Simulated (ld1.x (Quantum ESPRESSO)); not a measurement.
# An ultrasoft potential for Eu, from input to tests

Do these settings give a usable potential? It is generated, then checked for transferability, scattering, ghosts and hardness.

The numbers are computed with ld1.x (Quantum ESPRESSO) 7.5 (PBE, scalar-relativistic, spin-unpolarised reference atom).

## 1. The atom and the settings

The settings as typed:

```
element                 : europium (Eu, Z = 63)
type                    : ultrasoft
frozen core             : [Kr] 4d10
valence charge          : 17
reference configuration : 4f7 5s2 5p6 5d0 6s2 6p0
partial waves           : 5s (bound): rcut 1.80, rcutus 2.10 bohr; 6s (bound): rcut 1.80, rcutus 2.10 bohr; 5p (bound): rcut 2.20, rcutus 2.75 bohr; 6p (bound, empty): rcut 2.20, rcutus 2.75 bohr; 5d (bound, empty): rcut 1.95, rcutus 2.35 bohr; 5d channel at 3.2 Ry: rcut 1.95, rcutus 2.35 bohr; 4f (bound): rcut 0.80, rcutus 1.15 bohr; 4f channel at 2.05 Ry: rcut 0.80, rcutus 1.15 bohr
local potential         : all-electron potential smoothed inside 2.65 bohr (lloc = -2)
core correction         : Bessel-smoothed model core, default radius (core density twice the valence density)
augmentation charge     : PSQ, radius 0.65 bohr
```

The outer shells as boxes (Hund's rule for the drawing; the calculation is spin-unpolarised):

```
[Kr] core
4d [↑↓][↑↓][↑↓][↑↓][↑↓]
4f [↑ ][↑ ][↑ ][↑ ][↑ ][↑ ][↑ ]
5s [↑↓]
5p [↑↓][↑↓][↑↓]
5d [  ][  ][  ][  ][  ]
6s [↑↓]
6p [  ][  ][  ]
```

## 2. Generation

Eu.in reads:

```
 &input
   title='Eu', zed=63., rel=1, dft='PBE', iswitch=3,
   config='[Xe] 4f7 5d0 6s2 6p0',
   nld=4, rlderiv=3.00, eminld=-5.0, emaxld=5.0, deld=0.02
 /
 &inputp
   pseudotype=3, tm=.true., lloc=-2, rcloc=2.65,
   nlcc=.true., new_core_ps=.true.,
   which_augfun='PSQ', rmatch_augfun=0.65,
   file_pseudopw='Eu.UPF', file_wfcaegen='ae.wfc', file_wfcncgen='nc.wfc', file_beta='beta', file_chi='chi', file_wfcusgen='us.wfc'
 /
8
5S  1  0   2.00   0.00  1.80  2.10  0.0
6S  2  0   2.00   0.00  1.80  2.10  0.0
5P  2  1   6.00   0.00  2.20  2.75  0.0
6P  3  1   0.00   0.00  2.20  2.75  0.0
5D  3  2   0.00   0.00  1.95  2.35  0.0
5D  3  2   0.00   3.20  1.95  2.35  0.0
4F  4  3   7.00   0.00  0.80  1.15  0.0
4F  4  3   0.00   2.05  0.80  1.15  0.0
 &test
   configts(1)='4f7 5s2 5p6 5d0 6s2 6p0'
 /
```

The run is started by

```console
ld1.x < Eu.in > Eu.out
```

Output in Eu.out (without the banner and most projector matrices):

```text
     Program LD1 v.7.5
     --------------------------- All-electron run ----------------------------

     Eu
     scalar relativistic calculation

     atomic number is 63.00
     dft =PBE   lsd =0 sic =0 latt =0  beta=0.20 tr2=1.0E-14
     Exchange-correlation= PBE
                           (   1   4   3   4   0   0   0)
     mesh =1261 r(mesh) = 100.16965 a.u. xmin = -7.00 dx = 0.01250
     1 Ry =  13.60569312 eV, c = 137.03599908

     n l     nl                  e(Ry)          e(Ha)          e(eV)
     1 0     1S 1( 2.00)     -3555.2366     -1777.6183    -48371.4578
     2 0     2S 1( 2.00)      -583.8115      -291.9057     -7943.1601
     2 1     2P 1( 6.00)      -520.1192      -260.0596     -7076.5819
     3 0     3S 1( 2.00)      -128.4701       -64.2351     -1747.9252
     3 1     3P 1( 6.00)      -108.6520       -54.3260     -1478.2859
     4 0     4S 1( 2.00)       -25.5039       -12.7520      -346.9986
     4 1     4P 1( 6.00)       -18.9862        -9.4931      -258.3200
     3 2     3D 1(10.00)       -82.1721       -41.0860     -1118.0082
     5 0     5S 1( 2.00)        -3.2828        -1.6414       -44.6643
     5 1     5P 1( 6.00)        -1.7473        -0.8736       -23.7732
     4 2     4D 1(10.00)        -9.9095        -4.9548      -134.8257
     4 3     4F 1( 7.00)        -0.1997        -0.0998        -2.7164
     5 2     5D 1( 0.00)        -0.1144        -0.0572        -1.5568
     6 0     6S 1( 2.00)        -0.2663        -0.1331        -3.6227
     6 1     6P 1( 0.00)        -0.0879        -0.0440        -1.1962

     final scf error:  7.6E-16 reached in  30 iterations

     Etot =  -21688.134433 Ry,  -10844.067217 Ha, -295082.101508 eV

     Ekin =   23237.148930 Ry,   11618.574465 Ha,  316157.517392 eV
     Encl =  -52865.583343 Ry,  -26432.791672 Ha, -719272.903739 eV
     Eh   =    8424.299131 Ry,    4212.149565 Ha,  114618.428746 eV
     Exc  =    -483.999150 Ry,    -241.999575 Ha,   -6585.143907 eV

     normalization and overlap integrals

     s(1S/1S) =  1.000000  <r> =   0.0223  <r2> =    0.0007  r(max) =   0.0142
     s(2S/2S) =  1.000000  <r> =   0.0951  <r2> =    0.0107  r(max) =   0.0806
     s(2P/2P) =  1.000000  <r> =   0.0839  <r2> =    0.0086  r(max) =   0.0652
     s(3S/3S) =  1.000000  <r> =   0.2495  <r2> =    0.0711  r(max) =   0.2275
     s(3P/3P) =  1.000000  <r> =   0.2480  <r2> =    0.0713  r(max) =   0.2247
     s(4S/4S) =  1.000000  <r> =   0.5660  <r2> =    0.3615  r(max) =   0.5256
     s(4P/4P) =  1.000000  <r> =   0.5994  <r2> =    0.4086  r(max) =   0.5526
     s(3D/3D) =  1.000000  <r> =   0.2259  <r2> =    0.0600  r(max) =   0.1839
     s(5S/5S) =  1.000000  <r> =   1.3808  <r2> =    2.1470  r(max) =   1.2298
     s(5P/5P) =  1.000000  <r> =   1.6302  <r2> =    3.0277  r(max) =   1.4111
     s(4D/4D) =  1.000000  <r> =   0.6541  <r2> =    0.4967  r(max) =   0.5737
     s(4F/4F) =  1.000000  <r> =   0.9778  <r2> =    1.3493  r(max) =   0.5956
     s(5D/5D) =  1.000000  <r> =   3.3753  <r2> =   14.4915  r(max) =   2.1584
     s(6S/6S) =  1.000000  <r> =   4.2666  <r2> =   20.7166  r(max) =   3.6034
     s(6P/6P) =  1.000000  <r> =   6.0331  <r2> =   41.9713  r(max) =   4.9252

     ------------------------ End of All-electron run ------------------------

     --------------------- Generating US pseudopotential ---------------------

      Generating local potential from pseudized AE potential:
      Matching radius rcloc =   2.6500
      Enforcing V''(0)=0 (lloc=-2)

      Local pseudo, rcloc= 2.669 Estimated cut-off energy=     4.53 Ry

      Computing core charge for nlcc:

       r > 0.87 : true rho core
      Core charge pseudized with two Bessel functions
      Integrated core pseudo-charge :  25.63
      Wfc-us  5S rcutus= 2.079  Estimated cut-off energy=    12.53 Ry
      Wfc-us  6S rcutus= 2.079  Estimated cut-off energy=    24.72 Ry
      Wfc-us  5P rcutus= 2.737  Estimated cut-off energy=    11.50 Ry
      Wfc-us  6P rcutus= 2.737  Estimated cut-off energy=    21.43 Ry
      Wfc-us  5D rcutus= 2.356  Estimated cut-off energy=    20.11 Ry
      Wfc-us  5D rcutus= 2.356  Estimated cut-off energy=    36.64 Ry
      Wfc-us  4F rcutus= 1.141  Estimated cut-off energy=   120.65 Ry
      Wfc-us  4F rcutus= 1.141  Estimated cut-off energy=   152.98 Ry

     Q pseudized with Bessel functions
     Expected ecutrho=    1257.3448 due to l1=  3   l2=  3

     ------------------- End of pseudopotential generation -------------------

     [... the all-electron block is printed once more ...]


     Computing logarithmic derivative in   3.00607
     Computing logarithmic derivative in   3.00607
     Computing the partial wave expansion
     R is outside the sphere for l=    0 j= 0.00
     R is outside the sphere for l=    0 j= 0.00
     R is outside the sphere for l=    1 j= 0.00
     R is outside the sphere for l=    1 j= 0.00
     R is outside the sphere for l=    2 j= 0.00
     R is outside the sphere for l=    2 j= 0.00
     R is outside the sphere for l=    3 j= 0.00
     R is outside the sphere for l=    3 j= 0.00

     ---------------------- Testing the pseudopotential ----------------------

     Eu
     scalar relativistic calculation

     atomic number is 63.00   valence charge is 17.00
     dft =PBE   lsd =0 sic =0 latt =0  beta=0.20 tr2=1.0E-14
     mesh =1261 r(mesh) = 100.16965 xmin = -7.00 dx = 0.01250

     n l     nl             e AE (Ry)        e PS (Ry)    De AE-PS (Ry)
     4 3     4F   1( 7.00)       -0.19965       -0.19962       -0.00003
     1 0     5S   1( 2.00)       -3.28277       -3.28274       -0.00003
     2 1     5P   1( 6.00)       -1.74730       -1.74727       -0.00002
     3 2     5D   1( 0.00)       -0.11443       -0.11442       -0.00001
     2 0     6S   1( 2.00)       -0.26626       -0.26625       -0.00001
     3 1     6P   1( 0.00)       -0.08792       -0.08791       -0.00000

     eps = 4.2E-15  iter = 11

     Etot =  -21688.134433 Ry,  -10844.067217 Ha, -295082.101508 eV
     Etotps =  -283.711567 Ry,    -141.855783 Ha,   -3860.092516 eV

     Ekin =      88.341680 Ry,      44.170840 Ha,    1201.949784 eV
     Encl =    -356.757090 Ry,    -178.378545 Ha,   -4853.927482 eV
     Ehrt =     177.430075 Ry,      88.715037 Ha,    2414.059150 eV
     Ecxc =    -124.758687 Ry,     -62.379343 Ha,   -1697.428409 eV
     (Ecc =     -90.912206 Ry,     -45.456103 Ha,   -1236.923579 eV)
     Epseu=     -67.967545 Ry,     -33.983772 Ha,    -924.745559 eV

     ---------------------- End of pseudopotential test ----------------------
```

Wall time 1.9 s (1 thread of Neoverse-V1, shared host). This counts the later configuration tests of the new file too.

Partial waves on a coarse radial grid (AE all-electron, PS pseudo):

```tsv
r (bohr)	5d AE	5d PS
0.138	0.1437	0.0011
0.275	-0.0183	0.0082
0.413	-0.1955	0.0266
0.550	-0.2122	0.0589
0.688	-0.1212	0.1062
0.825	0.0082	0.1657
0.963	0.1388	0.2341
1.100	0.2523	0.3049
1.238	0.3454	0.3733
1.375	0.4169	0.4333
1.513	0.4702	0.4819
1.650	0.5073	0.5170
1.788	0.5320	0.5395
1.925	0.5465	0.5513
2.062	0.5532	0.5553
2.200	0.5541	0.5545
2.338	0.5505	0.5505
2.475	0.5439	0.5439
2.613	0.5348	0.5348
2.750	0.5242	0.5242
2.888	0.5124	0.5124
3.025	0.5001	0.5001
3.162	0.4874	0.4874
3.300	0.4743	0.4743
3.438	0.4612	0.4612
3.575	0.4481	0.4481
```

## 3. Transferability test

Eu.test.in reads:

```
 &input
   title='Eu', zed=63., rel=1, dft='PBE', iswitch=2,
   config='[Xe] 4f7 5d0 6s2 6p0'
 /
 &test
   file_pseudo='Eu.UPF', nconf=8,
   configts(1)='4f7 5s2 5p6 5d0 6s2 6p0',
   configts(2)='4f7 5s2 5p6 5d0 6s1 6p0',
   configts(3)='4f7 5s2 5p6 5d0 6s0 6p0',
   configts(4)='4f6 5s2 5p6 5d0 6s0 6p0',
   configts(5)='4f5 5s2 5p6 5d0 6s0 6p0',
   configts(6)='4f6 5s2 5p6 5d0 6s2 6p0',
   configts(7)='4f7 5s2 5p6 5d0 6s1 6p1',
   configts(8)='4f7 5s2 5p6 5d1 6s0 6p0'
 /
```

The run is started by

```console
ld1.x < Eu.test.in > Eu.test.out
```

Eu.test.out, the pseudopotential blocks:

```text
     ---------------------- Testing the pseudopotential ----------------------

     Eu
     scalar relativistic calculation

     atomic number is 63.00   valence charge is 17.00
     dft =PBE   lsd =0 sic =0 latt =0  beta=0.20 tr2=1.0E-14
     mesh =1261 r(mesh) = 100.16965 xmin = -7.00 dx = 0.01250

     n l     nl             e AE (Ry)        e PS (Ry)    De AE-PS (Ry)
     4 3     4F   1( 7.00)       -0.19965       -0.19962       -0.00003
     1 0     5S   1( 2.00)       -3.28277       -3.28274       -0.00003
     2 1     5P   1( 6.00)       -1.74730       -1.74727       -0.00002
     3 2     5D   1( 0.00)       -0.11443       -0.11442       -0.00001
     2 0     6S   1( 2.00)       -0.26626       -0.26625       -0.00001
     3 1     6P   1( 0.00)       -0.08792       -0.08791       -0.00000

     eps = 8.5E-15  iter = 10

     Etot =  -21688.134426 Ry,  -10844.067213 Ha, -295082.101416 eV
     Etotps =  -283.711568 Ry,    -141.855784 Ha,   -3860.092526 eV

     Ekin =      88.341678 Ry,      44.170839 Ha,    1201.949766 eV
     Encl =    -356.757089 Ry,    -178.378545 Ha,   -4853.927477 eV
     Ehrt =     177.430075 Ry,      88.715037 Ha,    2414.059145 eV
     Ecxc =    -124.758687 Ry,     -62.379343 Ha,   -1697.428408 eV
     (Ecc =     -90.912206 Ry,     -45.456103 Ha,   -1236.923579 eV)
     Epseu=     -67.967544 Ry,     -33.983772 Ha,    -924.745552 eV

     ---------------------- End of pseudopotential test ----------------------

     ---------------------- Testing the pseudopotential ----------------------

     Eu
     scalar relativistic calculation

     atomic number is 63.00   valence charge is 17.00
     dft =PBE   lsd =0 sic =0 latt =0  beta=0.20 tr2=1.0E-14
     mesh =1261 r(mesh) = 100.16965 xmin = -7.00 dx = 0.01250

     n l     nl             e AE (Ry)        e PS (Ry)    De AE-PS (Ry)
     4 3     4F   1( 7.00)       -0.65419       -0.65364       -0.00055
     1 0     5S   1( 2.00)       -3.74202       -3.74202       -0.00000
     2 1     5P   1( 6.00)       -2.20537       -2.20539        0.00002
     3 2     5D   1( 0.00)       -0.52385       -0.52385        0.00000
     2 0     6S   1( 1.00)       -0.62670       -0.62668       -0.00002
     3 1     6P   1( 0.00)       -0.39243       -0.39239       -0.00005

     eps = 2.8E-15  iter = 11

     Etot =  -21687.692061 Ry,  -10843.846031 Ha, -295076.082731 eV
     Etotps =  -283.269036 Ry,    -141.634518 Ha,   -3854.071570 eV
     dEtot_ae =       0.442365 Ry
     dEtot_ps =       0.442532 Ry,   Delta E=      -0.000167 Ry

     Ekin =      88.093292 Ry,      44.046646 Ha,    1198.570302 eV
     Encl =    -348.940290 Ry,    -174.470145 Ha,   -4747.574504 eV
     Ehrt =     169.958196 Ry,      84.979098 Ha,    2312.399058 eV
     Ecxc =    -124.493986 Ry,     -62.246993 Ha,   -1693.826972 eV
     (Ecc =     -90.912206 Ry,     -45.456103 Ha,   -1236.923579 eV)
     Epseu=     -67.886248 Ry,     -33.943124 Ha,    -923.639455 eV

     ---------------------- End of pseudopotential test ----------------------

     ---------------------- Testing the pseudopotential ----------------------

     Eu
     scalar relativistic calculation

     atomic number is 63.00   valence charge is 17.00
     dft =PBE   lsd =0 sic =0 latt =0  beta=0.20 tr2=1.0E-14
     mesh =1261 r(mesh) = 100.16965 xmin = -7.00 dx = 0.01250

     n l     nl             e AE (Ry)        e PS (Ry)    De AE-PS (Ry)
     4 3     4F   1( 7.00)       -1.18690       -1.18623       -0.00067
     1 0     5S   1( 2.00)       -4.28010       -4.28051        0.00041
     2 1     5P   1( 6.00)       -2.73905       -2.73967        0.00062
     3 2     5D   1( 0.00)       -1.00115       -1.00130        0.00015
     2 0     6S   1( 0.00)       -1.02646       -1.02653        0.00007
     3 1     6P   1( 0.00)       -0.72712       -0.72554       -0.00158

     eps = 1.2E-15  iter = 13

     Etot =  -21686.866256 Ry,  -10843.433128 Ha, -295064.847080 eV
     Etotps =  -282.442933 Ry,    -141.221466 Ha,   -3842.831865 eV
     dEtot_ae =       1.268170 Ry
     dEtot_ps =       1.268635 Ry,   Delta E=      -0.000465 Ry

     Ekin =      87.531634 Ry,      43.765817 Ha,    1190.928550 eV
     Encl =    -339.750357 Ry,    -169.875178 Ha,   -4622.539095 eV
     Ehrt =     161.663149 Ry,      80.831575 Ha,    2199.539197 eV
     Ecxc =    -124.218724 Ry,     -62.109362 Ha,   -1690.081836 eV
     (Ecc =     -90.912206 Ry,     -45.456103 Ha,   -1236.923579 eV)
     Epseu=     -67.668635 Ry,     -33.834317 Ha,    -920.678681 eV

     ---------------------- End of pseudopotential test ----------------------
```

5 tests gave no usable energy difference (4f6 5s2 5p6 5d0 6s0 6p0; 4f5 5s2 5p6 5d0 6s0 6p0; 4f6 5s2 5p6 5d0 6s2 6p0; 4f7 5s2 5p6 5d0 6s1 6p1; others); the test run stopped with "negative rho".

Energies count from the reference configuration 4f7 5s2 5p6 5d0 6s2 6p0; the error is all-electron less pseudo.

```tsv
valence configuration	charge	ΔE all-electron (eV)	error AE − PS (meV)
4f7 5s2 5p6 5d0 6s1 6p0	+1	6.019	-2.3
4f7 5s2 5p6 5d0 6s0 6p0	+2	17.254	-6.3
```

## 4. Logarithmic derivatives

Taken from the files of the generation run. The phase is arctan(r·u′/u) with u = r·R, unwrapped, with energies in Ry. A pole is an energy at which the radial function vanishes at the test radius. The pseudo phase is shifted by a multiple of π to meet the all-electron one at the reference energy. Levels narrower than the energy grid can be missing from the poles. The last column is the largest difference on the grid between −1 and +1 Ry.

```tsv
channel	radius (bohr)	reference (Ry)	poles AE	poles PS	window around the reference with phases within 0.05 rad (Ry)	largest difference near zero (rad)
s	3.01	-0.27	-3.23, 2.44	-3.23, 2.44	the whole range	0.000
p	3.01	-0.09	-1.59, 3.71	-1.59, 3.44	below 4.5	0.021
d	3.01	-0.11	0.68	0.68	the whole range	0.000
f	3.01	-0.20	-0.16, 3.37	-0.16, 3.39	the whole range	0.002
```

Phases (rad) along the scan:

```tsv
E (Ry)	p AE	p PS	f AE	f PS
-5.00	1.409	1.409	1.431	1.431
-4.48	1.398	1.398	1.424	1.424
-3.96	1.383	1.383	1.416	1.416
-3.44	1.362	1.362	1.406	1.406
-2.92	1.329	1.329	1.395	1.395
-2.40	1.254	1.254	1.380	1.380
-1.88	0.067	0.066	1.362	1.362
-1.36	-1.693	-1.694	1.336	1.336
-0.84	-1.804	-1.804	1.293	1.294
-0.32	-1.903	-1.903	1.101	1.101
0.20	-2.075	-2.075	-1.893	-1.893
0.72	-2.558	-2.564	-2.070	-2.069
1.24	-3.771	-3.797	-2.555	-2.553
1.76	-4.344	-4.363	-3.880	-3.879
2.28	-4.532	-4.548	-4.436	-4.436
2.80	-4.622	-4.640	-4.612	-4.611
3.32	-4.679	-4.701	-4.705	-4.703
3.84	-4.722	-4.751	-4.775	-4.770
4.36	-4.759	-4.802	-4.848	-4.835
4.88	-4.797	-4.869	-4.957	-4.922
```

## 5. Plane-wave convergence, by spherical Bessel functions

This step uses the generator's waves and projectors in a separate script. Basis: spherical Bessel functions vanishing at 20 bohr, q² up to the cutoff; potential fixed at the reference.

All-electron valence levels (Ry): 5s -3.2828, 6s -0.2663, 5p -1.7473, 6p -0.0879, 5d -0.1144, 4f -0.1996. The lowest levels of each channel (Ry) by cutoff; the last column sums, over occupied levels, occupation times the distance from the level at 400 Ry. A positive value at high cutoff is not a bound level.

```tsv
cutoff (Ry)	s #1	s #2	p #1	p #2	d #1	f #1	Σ f·Δε (mRy)
8	-3.2620	-0.2560	-1.7408	-0.0725	-0.0919	0.0921	2144.8
15	-3.2825	-0.2649	-1.7471	-0.0864	-0.1133	0.0921	2047.7
25	-3.2827	-0.2664	-1.7473	-0.0878	-0.1146	0.0921	2042.8
40	-3.2828	-0.2665	-1.7474	-0.0879	-0.1147	0.0920	2042.2
55	-3.2828	-0.2665	-1.7474	-0.0879	-0.1147	0.0919	2041.0
70	-3.2828	-0.2665	-1.7474	-0.0879	-0.1147	-0.0389	1125.5
100	-3.2828	-0.2665	-1.7474	-0.0879	-0.1147	-0.1961	25.1
140	-3.2828	-0.2665	-1.7474	-0.0879	-0.1147	-0.1983	9.9
200	-3.2828	-0.2665	-1.7474	-0.0879	-0.1147	-0.1995	1.5
230	-3.2828	-0.2665	-1.7474	-0.0879	-0.1147	-0.1996	0.6
300	-3.2828	-0.2665	-1.7474	-0.0879	-0.1147	-0.1997	0.2
400	-3.2828	-0.2665	-1.7474	-0.0879	-0.1147	-0.1997	0.0
```

The sum stays within 10 mRy from 140 Ry and within 1 mRy from 230 Ry. The sum leaves out empty levels, which can need more. Ghost test: no level below the all-electron spectrum of its channel (s, p, d, f tested).

## 6. What came out

```
                                                quantity                                                     value
               cutoffs for 10 and 1 mRy, occupied levels                                         140 Ry and 230 Ry
                                            bound ghosts                                                none found
                            largest test error (AE − PS)  -6.3 meV, for 4f7 5s2 5p6 5d0 6s0 6p0 (5 tests unsolved)
largest phase difference near zero energy, channels read                                                 0.021 rad
         lowest eigenvalue of the overlap (Bessel basis)                                                 0.081 (p)
               density cutoff estimated by the generator                                                   1257 Ry
```

**Reading.** The worst unpolarised test, 4f7 5s2 5p6 5d0 6s0 6p0, is off by 6.3 meV on 17.3 eV; by total energies transferability rates as good where solved. The test run broke off, so later configurations gave nothing; the verdict rests on few tests. By its cutoff, 140 Ry for the looser tolerance, it is very hard. The slowest occupied level is 4f: taken alone it needs 160 Ry to come within 1 mRy, against 18 Ry for 6s. The Bessel-basis test finds no level below the valence levels. Near zero energy the phases of the channels with partial waves agree within 0.021 rad. These are tests on the free atom; a crystal test is still owed.
